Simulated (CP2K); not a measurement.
# GFN1-xTB run of CH6NOSb (SMILES [NH2][SbH][CH2]O), part 2 of 2

CP2K 2026.2.

## (3) The distorted shape at the same level

calc.py reads:

```python
import numpy as np
from ase import Atoms
from ase.calculators.cp2k import CP2K

atoms = Atoms(['N', 'Sb', 'C', 'O', 'H', 'H', 'H', 'H', 'H', 'H'],
              positions=[(-1.521099, 1.436572, -0.192277),
                         (0.455691, 1.527922, -0.659157),
                         (0.757611, -0.522638, -0.001277),
                         (0.678991, -1.259918, -1.204037),
                         (-1.666449, 1.368182, 0.808593),
                         (-2.020919, 2.259932, -0.504017),
                         (0.960181, 2.146602, 0.888653),
                         (-0.032739, -0.805048, 0.697143),
                         (1.731611, -0.648288, 0.478073),
                         (0.672430, -2.532860, -0.936350)])
atoms.set_cell([15.8, 16.8, 14.1])
atoms.center()
cp2k_input = """
&FORCE_EVAL
  METHOD Quickstep
  &DFT
    CHARGE 0
    MULTIPLICITY 1
    &QS
      METHOD XTB
      EPS_DEFAULT 1.0E-10
      &XTB
        GFN_TYPE 1
        CHECK_ATOMIC_CHARGES F
      &END XTB
    &END QS
    &POISSON
      PERIODIC NONE
      POISSON_SOLVER ANALYTIC
    &END POISSON
    &SCF
      SCF_GUESS ATOMIC
      EPS_SCF 1.0E-07
      MAX_SCF 40
      &OT ON
        MINIMIZER DIIS
        PRECONDITIONER FULL_SINGLE_INVERSE
      &END OT
      &OUTER_SCF
        EPS_SCF 1.0E-07
        MAX_SCF 5
      &END OUTER_SCF
    &END SCF
    &PRINT
      &MOMENTS
        PERIODIC F
        REFERENCE COM
        MAX_MOMENT 1
      &END MOMENTS
      &MO_CUBES
        NLUMO 3
        NHOMO -1
        WRITE_CUBE F
      &END MO_CUBES
      &HIRSHFELD OFF
      &END HIRSHFELD
    &END PRINT
  &END DFT
  &SUBSYS
  &END SUBSYS
&END FORCE_EVAL
"""
calc = CP2K(command="cp2k.psmp -s", label="molecule", inp=cp2k_input, basis_set=None, basis_set_file=None, potential_file=None, pseudo_potential=None, xc=None, cutoff=None, max_scf=None, charge=None, uks=False,
            force_eval_method=None, print_level="LOW", poisson_solver=None, stress_tensor=False)
atoms.calc = calc
print("E / eV:", round(atoms.get_potential_energy(), 6))
forces = atoms.get_forces()
print(np.array2string(forces, precision=5, suppress_small=True))
print("largest force / (eV/A): %.4f" % np.linalg.norm(forces, axis=1).max())
```

Run with:

```console
OMP_NUM_THREADS=1 python calc.py
```

Standard output:

```text
E / eV: -427.308332
[[-0.73245  0.1282   0.36009]
 [ 0.63861  0.42607 -0.03263]
 [ 0.03114 -0.30198 -0.37589]
 [-0.05905 -5.24858  1.39123]
 [-0.00593 -0.01263 -0.2098 ]
 [ 0.11039 -0.1509   0.01001]
 [-0.0693  -0.11621 -0.30307]
 [-0.02834 -0.09361  0.16992]
 [ 0.06171 -0.10628  0.16789]
 [ 0.05322  5.47594 -1.17774]]
largest force / (eV/A): 5.6014
```

molecule.out:

```text
CP2K| version string:                                       CP2K version 2026.2
 CP2K| Input file name                                              molecule.inp

 GLOBAL| Basis set file name                                           BASIS_SET
 GLOBAL| Potential file name                                           POTENTIAL
 GLOBAL| Coordinate file name                                      __STD_INPUT__
 GLOBAL| Method name                                                        CP2K
 GLOBAL| Project name                                                   molecule
 GLOBAL| Run type                                                   ENERGY_FORCE
 GLOBAL| FFT library                                                       FFTW3
 GLOBAL| Diagonalization library                                       ScaLAPACK
 GLOBAL| Global print level                                                  LOW
 GLOBAL| Total number of message passing processes                             1
 GLOBAL| Number of threads for this process                                    1
 GLOBAL| CPU model name                          Intel(R) Xeon(R) Platinum 8488C

 GENERATE|  Preliminary Number of Bonds generated:                             0
 GENERATE|  Achieved consistency in connectivity generation.

 *** WARNING in qs_kind_types.F:2330 :: Information provided in the input ***
 *** file regarding BASIS for KIND <N> will be ignored!                   ***

 *** WARNING in qs_kind_types.F:2330 :: Information provided in the input ***
 *** file regarding BASIS for KIND <Sb> will be ignored!                  ***

 *** WARNING in qs_kind_types.F:2330 :: Information provided in the input ***
 *** file regarding BASIS for KIND <C> will be ignored!                   ***

 *** WARNING in qs_kind_types.F:2330 :: Information provided in the input ***
 *** file regarding BASIS for KIND <O> will be ignored!                   ***

 *** WARNING in qs_kind_types.F:2330 :: Information provided in the input ***
 *** file regarding BASIS for KIND <H> will be ignored!                   ***

 TOTAL NUMBERS AND MAXIMUM NUMBERS

  Total number of            - Atomic kinds:                                   5
                             - Atoms:                                         10
                             - Shell sets:                                    21
                             - Shells:                                        21
                             - Primitive Cartesian functions:                150
                             - Cartesian basis functions:                     34
                             - Spherical basis functions:                     33

  Maximum angular momentum of the orbital basis functions:                     2

 SCF PARAMETERS         Density guess:                                    ATOMIC
                        --------------------------------------------------------
                        max_scf:                                              40
                        max_scf_history:                                       0
                        max_diis:                                              4
                        --------------------------------------------------------
                        eps_scf:                                        1.00E-07
                        eps_scf_history:                                0.00E+00
                        eps_diis:                                       0.00E+00
                        eps_eigval:                                     1.00E-05
                        --------------------------------------------------------
                        level_shift [a.u.]:                             0.000000
                        --------------------------------------------------------
                        Outer loop SCF in use
                        No variables optimised in outer loop
                        eps_scf                                         1.00E-07
                        max_scf                                                5
                        No outer loop optimization
                        step_size                                       5.00E-01

 Extrapolation method: initial_guess

 Number of electrons:                                                         26
 Number of occupied orbitals:                                                 13
 Number of molecular orbitals:                                                13

 Number of orbital functions:                                                 33
 Number of independent orbital functions:                                     33

 SCF WAVEFUNCTION OPTIMIZATION

  ----------------------------------- OT ---------------------------------------
  Minimizer      : DIIS                : direct inversion
                                         in the iterative subspace
                                         using   7 DIIS vectors
                                         safer DIIS on
  Preconditioner : FULL_SINGLE_INVERSE : inversion of
                                         H + eS - 2*(Sc)(c^T*H*c+const)(Sc)^T
  Precond_solver : DEFAULT
  stepsize       :    0.08000000                  energy_gap     :    0.08000000
  eps_taylor     :   0.10000E-15                  max_taylor     :             4
  ----------------------------------- OT ---------------------------------------

  Step     Update method      Time    Convergence         Total energy    Change
  ------------------------------------------------------------------------------
     1 OT DIIS     0.80E-01    0.0     0.16117479       -15.3946879461 -1.54E+01
     2 OT DIIS     0.80E-01    0.0     0.26156615       -15.3826624136  1.20E-02
     3 OT DIIS     0.80E-01    0.0     0.05885293       -15.6747753135 -2.92E-01
     4 OT DIIS     0.80E-01    0.0     0.01282907       -15.7011449639 -2.64E-02
     5 OT DIIS     0.80E-01    0.0     0.00527558       -15.7027647762 -1.62E-03
     6 OT DIIS     0.80E-01    0.0     0.00294147       -15.7031149334 -3.50E-04
     7 OT DIIS     0.80E-01    0.0     0.00151431       -15.7032388825 -1.24E-04
     8 OT DIIS     0.80E-01    0.0     0.00074621       -15.7032731172 -3.42E-05
     9 OT DIIS     0.80E-01    0.0     0.00033263       -15.7032878262 -1.47E-05
    10 OT DIIS     0.80E-01    0.0     0.00018278       -15.7032913754 -3.55E-06
    11 OT DIIS     0.80E-01    0.0     0.00007797       -15.7032926886 -1.31E-06
    12 OT DIIS     0.80E-01    0.0     0.00004774       -15.7032928464 -1.58E-07
    13 OT DIIS     0.80E-01    0.0     0.00002516       -15.7032929047 -5.82E-08
    14 OT DIIS     0.80E-01    0.0     0.00001687       -15.7032929249 -2.02E-08
    15 OT DIIS     0.80E-01    0.0     0.00001042       -15.7032929314 -6.46E-09
    16 OT DIIS     0.80E-01    0.0     0.00000587       -15.7032929332 -1.87E-09
    17 OT DIIS     0.80E-01    0.0     0.00000393       -15.7032929340 -7.37E-10
    18 OT DIIS     0.80E-01    0.0     0.00000233       -15.7032929343 -2.93E-10
    19 OT DIIS     0.80E-01    0.0     0.00000133       -15.7032929344 -1.31E-10
    20 OT DIIS     0.80E-01    0.0     0.00000079       -15.7032929344 -4.46E-11
    21 OT DIIS     0.80E-01    0.0     0.00000043       -15.7032929345 -2.06E-11
    22 OT DIIS     0.80E-01    0.0     0.00000027       -15.7032929345 -6.22E-12
    23 OT DIIS     0.80E-01    0.0     0.00000020       -15.7032929345 -1.65E-12
    24 OT DIIS     0.80E-01    0.0     0.00000013       -15.7032929345 -1.06E-12
    25 OT DIIS     0.80E-01    0.0     0.00000009       -15.7032929345 -3.46E-13

  *** SCF run converged in    25 steps ***

  Core Hamiltonian energy:                                    -15.86790358595681
  Repulsive potential energy:                                   0.08872278562835
  Electronic energy:                                            0.07973848504480
  DFTB3 3rd order energy:                                      -0.00064804057599
  Dispersion energy:                                           -0.00320257860983
  Correction for halogen bonding:                               0.00000000000000

  Total energy:                                               -15.70329293446948

  outer SCF iter =    1 RMS gradient =   0.87E-07 energy =        -15.7032929345
  outer SCF loop converged in   1 iterations or   25 steps

 TB_DIPOLE| Dipole type                                             non-periodic
 TB_DIPOLE| Ref. Point [Bohr]      15.80067066      18.15154756      12.49904420
 TB_DIPOLE| Moment [a.u.]           0.21449618       0.20290236       0.38822842
 TB_DIPOLE| Moment [Debye]          0.54519485       0.51572630       0.98677812
 TB_DIPOLE| Derivative [a.u.]       0.00000000       0.00000000       0.00000000

  Eigenvalues of the occupied subspace spin            1
 ---------------------------------------------
      -0.86171486     -0.74528683     -0.71813168     -0.62275400
      -0.58335145     -0.55437416     -0.53322786     -0.52382746
      -0.48136896     -0.44915075     -0.44147745     -0.41820773
      -0.39798856
 Fermi Energy [eV] :  -10.829819

 ENERGY| Total FORCE_EVAL ( QS ) energy [hartree]            -15.703292934469633

 -------------------------------------------------------------------------------
 -                                                                             -
 -                                T I M I N G                                  -
 -                                                                             -
 -------------------------------------------------------------------------------
 SUBROUTINE                       CALLS  ASD         SELF TIME        TOTAL TIME
                                MAXIMUM       AVERAGE  MAXIMUM  AVERAGE  MAXIMUM
 CP2K                                 1  1.0    0.092    0.092    0.571    0.571
 qs_forces                            1  2.0    0.000    0.000    0.339    0.339
 qs_energies                          1  3.0    0.000    0.000    0.334    0.334
 scf_env_do_scf                       1  4.0    0.000    0.000    0.317    0.317
 scf_env_do_scf_inner_loop           25  5.0    0.002    0.002    0.298    0.298
 qs_scf_new_mos                      25  6.0    0.000    0.000    0.273    0.273
 qs_scf_loop_do_ot                   25  7.0    0.000    0.000    0.273    0.273
 ot_scf_mini                         25  8.0    0.000    0.000    0.260    0.260
 dbcsr_multiply_generic             556 11.1    0.014    0.014    0.232    0.232
 ot_mini                             25  9.0    0.000    0.000    0.162    0.162
 qs_ot_get_derivative                25 10.0    0.000    0.000    0.137    0.137
 qs_init_subsys                       1  2.0    0.006    0.006    0.125    0.125
 make_m2s                          1112 12.1    0.007    0.007    0.111    0.111
 qs_ot_get_derivative_diag           24 11.0    0.001    0.001    0.105    0.105
 qs_dispersion_pairpot_init           1  3.0    0.103    0.103    0.103    0.103
 -------------------------------------------------------------------------------

 -------------------------------------------------------------------------------
```

Run time: 2.3 s. Hardware: 1 thread of Intel Xeon Platinum 8488C (Sapphire Rapids), shared host; peak memory 0.2 GiB.

## (4) Outcome

The summary covers parts 1 to 2.

Level: GFN1-xTB.

| quantity | value |
| --- | --- |
| first shape: total energy | -15.75230 Eh |
| first shape: dipole moment (from atomic charges alone) | 1.24 D |
| first shape: HOMO energy | -10.83 eV |
| first shape: dispersion energy | -8.12 kJ/mol |
| distorted shape: total energy | -15.70329 Eh |
| distorted shape: dipole moment (from atomic charges alone) | 1.24 D |
| distorted shape: HOMO energy | -10.83 eV |
| distorted shape: dispersion energy | -8.41 kJ/mol |
| energy change with the O4–H10 bond stretched from 0.964 to 1.301 Å | 1.334 eV |

With the O4–H10 bond stretched from 0.964 to 1.301 Å the energy rises by 1.33 eV (31 kcal/mol). The first shape isn't relaxed at this level, so the change isn't measured from a minimum. The dipole (first shape) comes from point charges on the atoms alone, without atomic dipoles, so it is partial. The dipole (distorted shape) comes from point charges on the atoms alone, without atomic dipoles, so it is partial.
